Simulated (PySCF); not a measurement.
# From one method to the next for BBr⁺

What do other methods print for BBr⁺?

Program: PySCF 2.14.0. Level of theory: each script names its method and basis. These are calculated values, not measurements.

6 further runs of the same task are left out: 6 that didn't finish.

## Step 1: The system as given

BBr⁺: 2 atoms, charge 1, spin multiplicity 2.

Bond lengths: B1–Br2 1.827 Å.

## Step 2: Base script

The input, input.py:

```python
from pyscf import gto, scf, tdscf

mol = gto.M(
    atom='B 0 0 0; Br 0 0 1.827',
    basis='6-31g*',
    charge=1,
    spin=1,
    symmetry=True,
    verbose=4,
)
mf = scf.UHF(mol)
mf = mf.density_fit(auxbasis='def2-universal-jkfit')
mf.kernel()
td = tdscf.TDHF(mf)
td.nstates = 3
td.kernel()
td.analyze()
mf.dip_moment()
print('orbital energies (hartree):', [e[max(0, n-3):n+3].round(4) for e, n in zip(mf.mo_energy, mol.nelec)])
```

Started as:

```console
> OMP_NUM_THREADS=1 python input.py
```

The log of the run:

```text
[lines on the frontier levels of each cycle are left out]
PySCF version 2.14.0

[INPUT] verbose = 4
[INPUT] num. atoms = 2
[INPUT] num. electrons = 39
[INPUT] charge = 1
[INPUT] spin (= nelec alpha-beta = 2S) = 1
[INPUT] symmetry True subgroup None
[INPUT] Mole.unit = angstrom
[INPUT] Symbol           X                Y                Z      unit          X                Y                Z       unit  Magmom
[INPUT]  1 B      0.000000000000   0.000000000000   0.000000000000 AA    0.000000000000   0.000000000000   0.000000000000 Bohr   0.0
[INPUT]  2 Br     0.000000000000   0.000000000000   1.827000000000 AA    0.000000000000   0.000000000000   3.452529629580 Bohr   0.0

nuclear repulsion = 50.6874723103448
point group symmetry = Coov
symmetry origin: [0.         0.         3.02096343]
symmetry axis x: [1. 0. 0.]
symmetry axis y: [0. 1. 0.]
symmetry axis z: [0. 0. 1.]
num. orbitals of irrep A1 = 18
num. orbitals of irrep E1x = 10
num. orbitals of irrep E1y = 10
num. orbitals of irrep E2x = 4
num. orbitals of irrep E2y = 4
number of shells = 18
number of NR pGTOs = 122
number of NR cGTOs = 46
basis = 6-31g*
ecp = {}

******** <class 'pyscf.df.df_jk.DFSymAdaptedUHF'> ********
method = DFSymAdaptedUHF
initial guess = minao
damping factor = 0
level_shift factor = 0
DIIS = <class 'pyscf.scf.diis.CDIIS'>
diis_start_cycle = 1
diis_space = 8
diis_damp = 0
SCF conv_tol = 1e-09
SCF conv_tol_grad = None
SCF max_cycles = 50
direct_scf = False
number electrons alpha = 20  beta = 19
Freeze 0 electrons in irreps []
    39 free electrons in irreps A1 E1x E1y E2x E2y
Set gradient conv threshold to 3.16228e-05
******** <class 'pyscf.df.df.DF'> ********
auxbasis = def2-universal-jkfit
init E= -2595.79019009505

cycle= 1 E= -2596.29800027976  delta_E= -0.508  |g|= 0.294  |ddm|= 1.09
cycle= 2 E= -2596.37736545509  delta_E= -0.0794  |g|= 0.153  |ddm|= 0.697
cycle= 3 E= -2596.39618611065  delta_E= -0.0188  |g|= 0.0514  |ddm|= 0.202
cycle= 4 E= -2596.4000545246  delta_E= -0.00387  |g|= 0.0254  |ddm|= 0.11
cycle= 5 E= -2596.40116363799  delta_E= -0.00111  |g|= 0.0105  |ddm|= 0.0588
cycle= 6 E= -2596.40148600435  delta_E= -0.000322  |g|= 0.00534  |ddm|= 0.036
cycle= 7 E= -2596.4015907681  delta_E= -0.000105  |g|= 0.00255  |ddm|= 0.0233
cycle= 8 E= -2596.40162082735  delta_E= -3.01e-05  |g|= 0.001  |ddm|= 0.0145
cycle= 9 E= -2596.40162607197  delta_E= -5.24e-06  |g|= 0.000448  |ddm|= 0.00564
cycle= 10 E= -2596.4016271361  delta_E= -1.06e-06  |g|= 0.000164  |ddm|= 0.00272
cycle= 11 E= -2596.4016272551  delta_E= -1.19e-07  |g|= 2.86e-05  |ddm|= 0.00108
cycle= 12 E= -2596.40162725691  delta_E= -1.81e-09  |g|= 7.29e-06  |ddm|= 0.000114
cycle= 13 E= -2596.40162725698  delta_E= -7.37e-11  |g|= 2.72e-06  |ddm|= 1.88e-05
Extra cycle  E= -2596.401627257  delta_E= -1.82e-11  |g|= 1.57e-06  |ddm|= 5.37e-06
converged SCF energy = -2596.401627257  <S^2> = 0.76486156  2S+1 = 2.0148068

******** <class 'pyscf.tdscf.uhf.TDHF'> for <class 'pyscf.df.df_jk.DFSymAdaptedUHF'> ********
nstates = 3
deg_eia_thresh = 1.000e-03
wfnsym = None
conv_tol = 1e-05
eigh lindep = 1e-12
eigh level_shift = 0
eigh max_cycle = 100

Excitation energies (eV)
[4.38419437 4.38419437 4.82216156]

** Excitation energies and oscillator strengths **
Excited State   1:  E1y      4.38419 eV    282.80 nm  f=0.0083
      17a ->   22a      0.16784
      18a ->   22a      0.87886
      18a ->   30a     -0.12931
      17b ->   22b     -0.11159
      19b ->   20b      0.40397
Excited State   2:  E1x      4.38419 eV    282.80 nm  f=0.0083
      17a ->   21a      0.16784
      18a ->   21a      0.87886
      18a ->   29a     -0.12931
      17b ->   21b     -0.11159
      18b ->   20b      0.40397
Excited State   3:   A1      4.82216 eV    257.11 nm  f=0.0100
      19a ->   21a     -0.59460
      20a ->   22a     -0.59460
      17b ->   20b     -0.22067
      18b ->   21b      0.35537
      19b ->   22b      0.35537

** Transition electric dipole moments (AU) **
state          X           Y           Z        Dip. S.      Osc.
  1         0.0000     -0.2783      0.0000      0.0775      0.0083
  2        -0.2783      0.0000      0.0000      0.0775      0.0083
  3         0.0000      0.0000      0.2905      0.0844      0.0100

** Transition velocity dipole moments (imaginary part, AU) **
state          X           Y           Z        Dip. S.      Osc.
  1        -0.0000     -0.0536     -0.0000      0.0029      0.0119
  2        -0.0536     -0.0000     -0.0000      0.0029      0.0119
  3        -0.0000     -0.0000      0.0440      0.0019      0.0073

** Transition magnetic dipole moments (imaginary part, AU) **
state          X           Y           Z
  1         1.0806     -0.0000     -0.0000
  2        -0.0000     -1.0806     -0.0000
  3        -0.0000     -0.0000     -0.0000

WARN: System has nonzero charge 1; the dipole moment is origin-dependent.
Location of origin: [0. 0. 0.]

Dipole moment(X, Y, Z, Debye):  0.00000,  0.00000,  3.17251
orbital energies (hartree): [array([-0.7706, -0.7227, -0.7227, -0.236 , -0.236 , -0.0397]), array([-0.8767, -0.7268, -0.7268, -0.2683, -0.1775, -0.1775])]
```

Wall time 3.6 s (1 thread of AMD EPYC 9R45, shared host); peak memory 0.17 GiB.

Base result: E(SCF) = -2596.401627 Eh, 13 cycles, ⟨S²⟩ = 0.765, excitations 4.38, 4.38, 4.82 eV.

The bond length is a typed value, not an optimised one. The dipole of an ion depends on the origin.

The absorption lines that the run found.

excitation energy (eV) (relative intensity): 4.38 (100), 4.82 (60)

## Step 3: CCSD(T)

Edit 1 changes step after the SCF: tddft → ccsd(t).

Edit input.py of step 2 so:

```diff
@@ -1,2 +1,2 @@
-from pyscf import gto, scf, tdscf
+from pyscf import gto, scf, cc
 
@@ -13,6 +13,5 @@
 mf.kernel()
-td = tdscf.TDHF(mf)
-td.nstates = 3
-td.kernel()
-td.analyze()
+mycc = cc.CCSD(mf)
+mycc.kernel()
+mycc.ccsd_t()
 mf.dip_moment()
```

Started as:

```console
> OMP_NUM_THREADS=1 python input.py
```

The log of the run:

```text
[lines on the frontier levels of each cycle are left out]
[... 49 set-up lines left out, the same as in an earlier log ...]
init E= -2595.79019009505

cycle= 1 E= -2596.29800027976  delta_E= -0.508  |g|= 0.294  |ddm|= 1.09
cycle= 2 E= -2596.37736545509  delta_E= -0.0794  |g|= 0.153  |ddm|= 0.697
cycle= 3 E= -2596.39618611065  delta_E= -0.0188  |g|= 0.0514  |ddm|= 0.202
cycle= 4 E= -2596.4000545246  delta_E= -0.00387  |g|= 0.0254  |ddm|= 0.11
cycle= 5 E= -2596.40116363799  delta_E= -0.00111  |g|= 0.0105  |ddm|= 0.0588
cycle= 6 E= -2596.40148600435  delta_E= -0.000322  |g|= 0.00534  |ddm|= 0.036
cycle= 7 E= -2596.4015907681  delta_E= -0.000105  |g|= 0.00255  |ddm|= 0.0233
cycle= 8 E= -2596.40162082735  delta_E= -3.01e-05  |g|= 0.001  |ddm|= 0.0145
cycle= 9 E= -2596.40162607197  delta_E= -5.24e-06  |g|= 0.000448  |ddm|= 0.00564
cycle= 10 E= -2596.4016271361  delta_E= -1.06e-06  |g|= 0.000164  |ddm|= 0.00272
cycle= 11 E= -2596.4016272551  delta_E= -1.19e-07  |g|= 2.86e-05  |ddm|= 0.00108
cycle= 12 E= -2596.40162725691  delta_E= -1.81e-09  |g|= 7.29e-06  |ddm|= 0.000114
cycle= 13 E= -2596.40162725698  delta_E= -7.37e-11  |g|= 2.72e-06  |ddm|= 1.88e-05
Extra cycle  E= -2596.401627257  delta_E= -1.82e-11  |g|= 1.57e-06  |ddm|= 5.37e-06
converged SCF energy = -2596.401627257  <S^2> = 0.76486156  2S+1 = 2.0148068

******** <class 'pyscf.cc.dfuccsd.UCCSD'> ********
CC2 = 0
CCSD nocc = (np.int64(20), np.int64(19)), nmo = (46, 46)
max_cycle = 50
direct = 0
conv_tol = 1e-07
conv_tol_normt = 1e-06
diis_space = 6
diis_start_cycle = 0
diis_start_energy_diff = 1e+09
Init t2, MP2 energy = -0.322653654570528
Init E_corr(UCCSD) = -0.322653654573343
cycle = 1  E_corr(UCCSD) = -0.313330886714737  dE = 0.00932276786  norm(t1,t2) = 0.0968919
cycle = 2  E_corr(UCCSD) = -0.323426735105314  dE = -0.0100958484  norm(t1,t2) = 0.0329469
cycle = 3  E_corr(UCCSD) = -0.32313643955049  dE = 0.000290295555  norm(t1,t2) = 0.0257762
cycle = 4  E_corr(UCCSD) = -0.325389002669922  dE = -0.00225256312  norm(t1,t2) = 0.0141853
cycle = 5  E_corr(UCCSD) = -0.32552335718117  dE = -0.000134354511  norm(t1,t2) = 0.00308721
cycle = 6  E_corr(UCCSD) = -0.325384728343023  dE = 0.000138628838  norm(t1,t2) = 0.00147578
cycle = 7  E_corr(UCCSD) = -0.325459009932465  dE = -7.42815894e-05  norm(t1,t2) = 0.000802287
cycle = 8  E_corr(UCCSD) = -0.325467842183404  dE = -8.83225094e-06  norm(t1,t2) = 0.00029172
cycle = 9  E_corr(UCCSD) = -0.325459070187883  dE = 8.77199552e-06  norm(t1,t2) = 0.000132567
cycle = 10  E_corr(UCCSD) = -0.325461732382292  dE = -2.66219441e-06  norm(t1,t2) = 5.70334e-05
cycle = 11  E_corr(UCCSD) = -0.325461268698207  dE = 4.63684085e-07  norm(t1,t2) = 1.7633e-05
cycle = 12  E_corr(UCCSD) = -0.325461599678847  dE = -3.3098064e-07  norm(t1,t2) = 7.07658e-06
cycle = 13  E_corr(UCCSD) = -0.325461411280776  dE = 1.88398072e-07  norm(t1,t2) = 3.02329e-06
cycle = 14  E_corr(UCCSD) = -0.325461362720035  dE = 4.85607404e-08  norm(t1,t2) = 1.35045e-06
cycle = 15  E_corr(UCCSD) = -0.32546134164728  dE = 2.10727554e-08  norm(t1,t2) = 7.01722e-07
UCCSD converged
E(UCCSD) = -2596.727088598649  E_corr = -0.3254613416472799
UCCSD(T) correction = -0.0107428244716727

WARN: System has nonzero charge 1; the dipole moment is origin-dependent.
Location of origin: [0. 0. 0.]

Dipole moment(X, Y, Z, Debye):  0.00000,  0.00000,  3.17251
orbital energies (hartree): [array([-0.7706, -0.7227, -0.7227, -0.236 , -0.236 , -0.0397]), array([-0.8767, -0.7268, -0.7268, -0.2683, -0.1775, -0.1775])]
```

Run time: 9 s. Hardware: 1 thread of AMD EPYC 9R45, shared host; peak memory 0.23 GiB.

This run: E(SCF) = -2596.401627 Eh (no change), 13 cycles, E(CCSD) − E(SCF) = -0.32546 Eh, (T) = -0.01074 Eh, ⟨S²⟩ = 0.765.

## Step 4: CISD

Edit 2 changes step after the SCF: tddft → cisd; frozen orbitals: none → 10.

Edit input.py of step 2 so:

```diff
@@ -1,2 +1,2 @@
-from pyscf import gto, scf, tdscf
+from pyscf import gto, scf, ci
 
@@ -13,6 +13,3 @@
 mf.kernel()
-td = tdscf.TDHF(mf)
-td.nstates = 3
-td.kernel()
-td.analyze()
+ci.CISD(mf, frozen=10).kernel()
 mf.dip_moment()
```

Started as:

```console
> OMP_NUM_THREADS=1 python input.py
```

The log of the run:

```text
[lines on the frontier levels of each cycle are left out]
[... 49 set-up lines left out, the same as in an earlier log ...]
init E= -2595.79019009505

cycle= 1 E= -2596.29800027976  delta_E= -0.508  |g|= 0.294  |ddm|= 1.09
cycle= 2 E= -2596.37736545509  delta_E= -0.0794  |g|= 0.153  |ddm|= 0.697
cycle= 3 E= -2596.39618611065  delta_E= -0.0188  |g|= 0.0514  |ddm|= 0.202
cycle= 4 E= -2596.4000545246  delta_E= -0.00387  |g|= 0.0254  |ddm|= 0.11
cycle= 5 E= -2596.40116363799  delta_E= -0.00111  |g|= 0.0105  |ddm|= 0.0588
cycle= 6 E= -2596.40148600435  delta_E= -0.000322  |g|= 0.00534  |ddm|= 0.036
cycle= 7 E= -2596.4015907681  delta_E= -0.000105  |g|= 0.00255  |ddm|= 0.0233
cycle= 8 E= -2596.40162082735  delta_E= -3.01e-05  |g|= 0.001  |ddm|= 0.0145
cycle= 9 E= -2596.40162607197  delta_E= -5.24e-06  |g|= 0.000448  |ddm|= 0.00564
cycle= 10 E= -2596.4016271361  delta_E= -1.06e-06  |g|= 0.000164  |ddm|= 0.00272
cycle= 11 E= -2596.4016272551  delta_E= -1.19e-07  |g|= 2.86e-05  |ddm|= 0.00108
cycle= 12 E= -2596.40162725691  delta_E= -1.81e-09  |g|= 7.29e-06  |ddm|= 0.000114
cycle= 13 E= -2596.40162725698  delta_E= -7.37e-11  |g|= 2.72e-06  |ddm|= 1.88e-05
Extra cycle  E= -2596.401627257  delta_E= -1.82e-11  |g|= 1.57e-06  |ddm|= 5.37e-06
converged SCF energy = -2596.401627257  <S^2> = 0.76486156  2S+1 = 2.0148068

WARN: DF-UCISD for DFHF method <pyscf.df.df_jk.DFSymAdaptedUHF object> is not available. Normal UCISD method is called.

******** <class 'pyscf.ci.ucisd.UCISD'> ********
CISD nocc = (np.int64(10), np.int64(9)), nmo = (36, 36)
frozen orbitals 10
max_cycle = 50
direct = 0
conv_tol = 1e-09
max_cycle = 50
max_space = 12
lindep = 0
nroots = 1
Init t2, MP2 energy = -0.290877936492646
UCISD converged
E(UCISD) = -2596.6780865123  E_corr = -0.2764592552978519

WARN: System has nonzero charge 1; the dipole moment is origin-dependent.
Location of origin: [0. 0. 0.]

Dipole moment(X, Y, Z, Debye):  0.00000,  0.00000,  3.17251
orbital energies (hartree): [array([-0.7706, -0.7227, -0.7227, -0.236 , -0.236 , -0.0397]), array([-0.8767, -0.7268, -0.7268, -0.2683, -0.1775, -0.1775])]
```

Run time: 0.75 s. Hardware: 1 thread of AMD EPYC 9R45, shared host.

Result: E(SCF) = -2596.401627 Eh (no change), 13 cycles, E(CISD) − E(SCF) = -0.27646 Eh, ⟨S²⟩ = 0.765.

## Step 5: ROHF

Edit 3 changes SCF type: UHF → ROHF.

The input, input.py:

```python
from pyscf import gto, scf, tdscf

mol = gto.M(
    atom='B 0 0 0; Br 0 0 1.827',
    basis='6-31g*',
    charge=1,
    spin=1,
    symmetry=True,
    verbose=4,
)
mf = scf.ROHF(mol)
mf = mf.density_fit(auxbasis='def2-universal-jkfit')
mf.kernel()
td = tdscf.TDHF(mf)
td.nstates = 3
td.kernel()
td.analyze()
mf.dip_moment()
print('orbital energies (hartree):', mf.mo_energy[..., max(0, mol.nelec[1]-3):mol.nelec[0]+3].round(4))
```

Started as:

```console
> OMP_NUM_THREADS=1 python input.py
```

The log of the run:

```text
[... 30 set-up lines left out, the same as in an earlier log ...]
******** <class 'pyscf.df.df_jk.DFSymAdaptedROHF'> ********
method = DFSymAdaptedROHF
[... 11 set-up lines left out, the same as in an earlier log ...]
num. doubly occ = 19  num. singly occ = 1
[... 5 set-up lines left out, the same as in an earlier log ...]
init E= -2595.79019009505
HOMO (A1) = -0.22983624809789  LUMO (E1y) = 0.0450314783776573
cycle= 1 E= -2596.29800027976  delta_E= -0.508  |g|= 0.374  |ddm|= 1.09
HOMO (A1) = -0.619935256571874  LUMO (E1y) = -0.300143266079858
cycle= 2 E= -2596.37204611644  delta_E= -0.074  |g|= 0.217  |ddm|= 0.764
HOMO (A1) = -0.523448360128223  LUMO (E1y) = -0.220084794805601
cycle= 3 E= -2596.39582305293  delta_E= -0.0238  |g|= 0.0606  |ddm|= 0.238
HOMO (A1) = -0.518458099537056  LUMO (E1y) = -0.209844050037659
cycle= 4 E= -2596.39915503301  delta_E= -0.00333  |g|= 0.023  |ddm|= 0.11
HOMO (A1) = -0.513742882750567  LUMO (E1y) = -0.206433985082587
cycle= 5 E= -2596.39980209398  delta_E= -0.000647  |g|= 0.0055  |ddm|= 0.0544
HOMO (A1) = -0.512648940748484  LUMO (E1y) = -0.206741332322268
cycle= 6 E= -2596.39982609647  delta_E= -2.4e-05  |g|= 0.000994  |ddm|= 0.00936
HOMO (A1) = -0.512836460976354  LUMO (E1y) = -0.20677730163681
cycle= 7 E= -2596.39982675599  delta_E= -6.6e-07  |g|= 0.000281  |ddm|= 0.00184
HOMO (A1) = -0.512838442496126  LUMO (E1y) = -0.206769667951786
cycle= 8 E= -2596.399826847  delta_E= -9.1e-08  |g|= 0.000103  |ddm|= 0.000625
HOMO (A1) = -0.512853458447736  LUMO (E1y) = -0.206770593987975
cycle= 9 E= -2596.399826861  delta_E= -1.4e-08  |g|= 2.21e-05  |ddm|= 0.000296
HOMO (A1) = -0.512847454167757  LUMO (E1y) = -0.206768439424997
cycle= 10 E= -2596.39982686154  delta_E= -5.32e-10  |g|= 3.58e-06  |ddm|= 6.05e-05
HOMO (A1) = -0.512847214047879  LUMO (E1y) = -0.206768068396094
Extra cycle  E= -2596.39982686154  delta_E= -7.28e-12  |g|= 1.55e-06  |ddm|= 6.89e-06
converged SCF energy = -2596.39982686154

******** <class 'pyscf.tdscf.uhf.TDHF'> for <class 'pyscf.df.df_jk.DFSymAdaptedUHF'> ********
nstates = 3
deg_eia_thresh = 1.000e-03
wfnsym = None
conv_tol = 1e-05
eigh lindep = 1e-12
eigh level_shift = 0
eigh max_cycle = 100

Excitation energies (eV)
[4.71834278 4.71834278 4.97056222]

** Excitation energies and oscillator strengths **
Excited State   1:  E1y      4.71834 eV    262.77 nm  f=0.0235
      20a ->   22a      0.92389
      20a ->   30a     -0.14845
      17b ->   22b     -0.16431
      19b ->   20b     -0.29401
Excited State   2:  E1x      4.71834 eV    262.77 nm  f=0.0235
      20a ->   21a     -0.92389
      20a ->   29a      0.14845
      17b ->   21b      0.16431
      18b ->   20b      0.29401
Excited State   3:   A1      4.97056 eV    249.44 nm  f=0.0033
      18a ->   21a     -0.58223
      19a ->   22a     -0.58223
      17b ->   20b      0.11334
      18b ->   21b      0.39751
      19b ->   22b      0.39751

** Transition electric dipole moments (AU) **
state          X           Y           Z        Dip. S.      Osc.
  1         0.0000     -0.4504      0.0000      0.2029      0.0235
  2         0.4504      0.0000      0.0000      0.2029      0.0235
  3         0.0000      0.0000      0.1648      0.0272      0.0033

** Transition velocity dipole moments (imaginary part, AU) **
state          X           Y           Z        Dip. S.      Osc.
  1        -0.0000     -0.1189     -0.0000      0.0141      0.0543
  2         0.1189     -0.0000     -0.0000      0.0141      0.0543
  3        -0.0000     -0.0000      0.0725      0.0052      0.0192

** Transition magnetic dipole moments (imaginary part, AU) **
state          X           Y           Z
  1         1.1447     -0.0000     -0.0000
  2        -0.0000      1.1447     -0.0000
  3        -0.0000     -0.0000     -0.0000

WARN: System has nonzero charge 1; the dipole moment is origin-dependent.
Location of origin: [0. 0. 0.]

Dipole moment(X, Y, Z, Debye):  0.00000,  0.00000,  3.11035
orbital energies (hartree): [-0.8903 -0.7238 -0.7238 -0.5128 -0.2068 -0.2068 -0.0295]
```

It took 3.9 s on 1 thread of AMD EPYC 9R45, shared host.

This run: E(SCF) = -2596.399827 Eh (+0.0490 eV from the base), 10 cycles, excitations 4.72, 4.72, 4.97 eV.

The absorption lines that the run found.

| excitation energy (eV) | relative intensity |
| --- | --- |
| 4.72 | 100 |
| 4.97 | 7 |

## Step 6: EOM-EE

Edit 4 changes step after the SCF: tddft → eomee; frozen orbitals: none → 10; number of roots: 3 → 5.

Edit input.py of step 2 so:

```diff
@@ -1,2 +1,2 @@
-from pyscf import gto, scf, tdscf
+from pyscf import gto, scf, cc
 
@@ -13,6 +13,6 @@
 mf.kernel()
-td = tdscf.TDHF(mf)
-td.nstates = 3
-td.kernel()
-td.analyze()
+mycc = cc.CCSD(mf, frozen=10)
+mycc.kernel()
+e = mycc.eeccsd(nroots=5)[0]
+print('roots (eV) =', (e*27.211386).round(3))
 mf.dip_moment()
```

Started as:

```console
> OMP_NUM_THREADS=1 python input.py
```

The log of the run:

```text
[lines on the frontier levels of each cycle are left out]
[... 49 set-up lines left out, the same as in an earlier log ...]
init E= -2595.79019009505

cycle= 1 E= -2596.29800027976  delta_E= -0.508  |g|= 0.294  |ddm|= 1.09
cycle= 2 E= -2596.37736545509  delta_E= -0.0794  |g|= 0.153  |ddm|= 0.697
cycle= 3 E= -2596.39618611065  delta_E= -0.0188  |g|= 0.0514  |ddm|= 0.202
cycle= 4 E= -2596.4000545246  delta_E= -0.00387  |g|= 0.0254  |ddm|= 0.11
cycle= 5 E= -2596.40116363799  delta_E= -0.00111  |g|= 0.0105  |ddm|= 0.0588
cycle= 6 E= -2596.40148600435  delta_E= -0.000322  |g|= 0.00534  |ddm|= 0.036
cycle= 7 E= -2596.4015907681  delta_E= -0.000105  |g|= 0.00255  |ddm|= 0.0233
cycle= 8 E= -2596.40162082735  delta_E= -3.01e-05  |g|= 0.001  |ddm|= 0.0145
cycle= 9 E= -2596.40162607197  delta_E= -5.24e-06  |g|= 0.000448  |ddm|= 0.00564
cycle= 10 E= -2596.4016271361  delta_E= -1.06e-06  |g|= 0.000164  |ddm|= 0.00272
cycle= 11 E= -2596.4016272551  delta_E= -1.19e-07  |g|= 2.86e-05  |ddm|= 0.00108
cycle= 12 E= -2596.40162725691  delta_E= -1.81e-09  |g|= 7.29e-06  |ddm|= 0.000114
cycle= 13 E= -2596.40162725698  delta_E= -7.37e-11  |g|= 2.72e-06  |ddm|= 1.88e-05
Extra cycle  E= -2596.401627257  delta_E= -1.82e-11  |g|= 1.57e-06  |ddm|= 5.37e-06
converged SCF energy = -2596.401627257  <S^2> = 0.76486156  2S+1 = 2.0148068

******** <class 'pyscf.cc.dfuccsd.UCCSD'> ********
CC2 = 0
CCSD nocc = (np.int64(10), np.int64(9)), nmo = (36, 36)
frozen orbitals 10
max_cycle = 50
direct = 0
conv_tol = 1e-07
conv_tol_normt = 1e-06
diis_space = 6
diis_start_cycle = 0
diis_start_energy_diff = 1e+09
Init t2, MP2 energy = -0.290877936492646
Init E_corr(UCCSD) = -0.290877936495456
cycle = 1  E_corr(UCCSD) = -0.286917669446434  dE = 0.00396026705  norm(t1,t2) = 0.0924715
cycle = 2  E_corr(UCCSD) = -0.295471049680448  dE = -0.00855338023  norm(t1,t2) = 0.0320679
cycle = 3  E_corr(UCCSD) = -0.295535994825013  dE = -6.49451446e-05  norm(t1,t2) = 0.0244756
cycle = 4  E_corr(UCCSD) = -0.297886625510863  dE = -0.00235063069  norm(t1,t2) = 0.0135542
cycle = 5  E_corr(UCCSD) = -0.297894806092988  dE = -8.18058212e-06  norm(t1,t2) = 0.003089
cycle = 6  E_corr(UCCSD) = -0.297822985381388  dE = 7.18207116e-05  norm(t1,t2) = 0.00139549
cycle = 7  E_corr(UCCSD) = -0.297898695184057  dE = -7.57098027e-05  norm(t1,t2) = 0.000771214
cycle = 8  E_corr(UCCSD) = -0.297901899148629  dE = -3.20396457e-06  norm(t1,t2) = 0.00028205
cycle = 9  E_corr(UCCSD) = -0.29789347314193  dE = 8.4260067e-06  norm(t1,t2) = 0.000129474
cycle = 10  E_corr(UCCSD) = -0.297896046829397  dE = -2.57368747e-06  norm(t1,t2) = 5.12934e-05
cycle = 11  E_corr(UCCSD) = -0.297895407011441  dE = 6.39817956e-07  norm(t1,t2) = 1.69791e-05
cycle = 12  E_corr(UCCSD) = -0.297895790769997  dE = -3.83758556e-07  norm(t1,t2) = 6.76034e-06
cycle = 13  E_corr(UCCSD) = -0.297895569263292  dE = 2.21506705e-07  norm(t1,t2) = 3.05823e-06
cycle = 14  E_corr(UCCSD) = -0.297895551829867  dE = 1.74334253e-08  norm(t1,t2) = 1.4267e-06
cycle = 15  E_corr(UCCSD) = -0.297895507085997  dE = 4.47438696e-08  norm(t1,t2) = 7.23071e-07
UCCSD converged
E(UCCSD) = -2596.699522764088  E_corr = -0.2978955070859971

******** <class 'pyscf.cc.eom_uccsd.EOMEESpinKeep'> ********
max_space = 20
max_cycle = 50
conv_tol = 1e-07
partition = None
EOM-CCSD root 0 E = 0.1700119684547337  qpwt = 0.881605  conv = True
EOM-CCSD root 1 E = 0.1800554160824322  qpwt = 0.919612  conv = True
EOM-CCSD root 2 E = 0.1800565395538929  qpwt = 0.919653  conv = True

******** <class 'pyscf.cc.eom_uccsd.EOMEESpinFlip'> ********
max_space = 20
max_cycle = 50
conv_tol = 1e-07
partition = None
EOM-CCSD root 0 E = 0.2013824703058935  qpwt = 0.74663  conv = True
EOM-CCSD root 1 E = 0.2129005993255515  qpwt = 0.738664  conv = True
roots (eV) = [4.626 4.9   4.9   5.48  5.793]

WARN: System has nonzero charge 1; the dipole moment is origin-dependent.
Location of origin: [0. 0. 0.]

Dipole moment(X, Y, Z, Debye):  0.00000,  0.00000,  3.17251
orbital energies (hartree): [array([-0.7706, -0.7227, -0.7227, -0.236 , -0.236 , -0.0397]), array([-0.8767, -0.7268, -0.7268, -0.2683, -0.1775, -0.1775])]
```

Run time: 17 s. Hardware: 1 thread of AMD EPYC 9R45, shared host.

This run: E(SCF) = -2596.401627 Eh (no change), 13 cycles, E(CCSD) − E(SCF) = -0.29790 Eh, ⟨S²⟩ = 0.765, excitation roots 4.626, 4.900, 4.900, 5.480, 5.793 eV.

Spin-unrestricted EOM-EE roots include spin flips and other components of the reference, which can be negative or near zero.

[end of part 1 of 2]
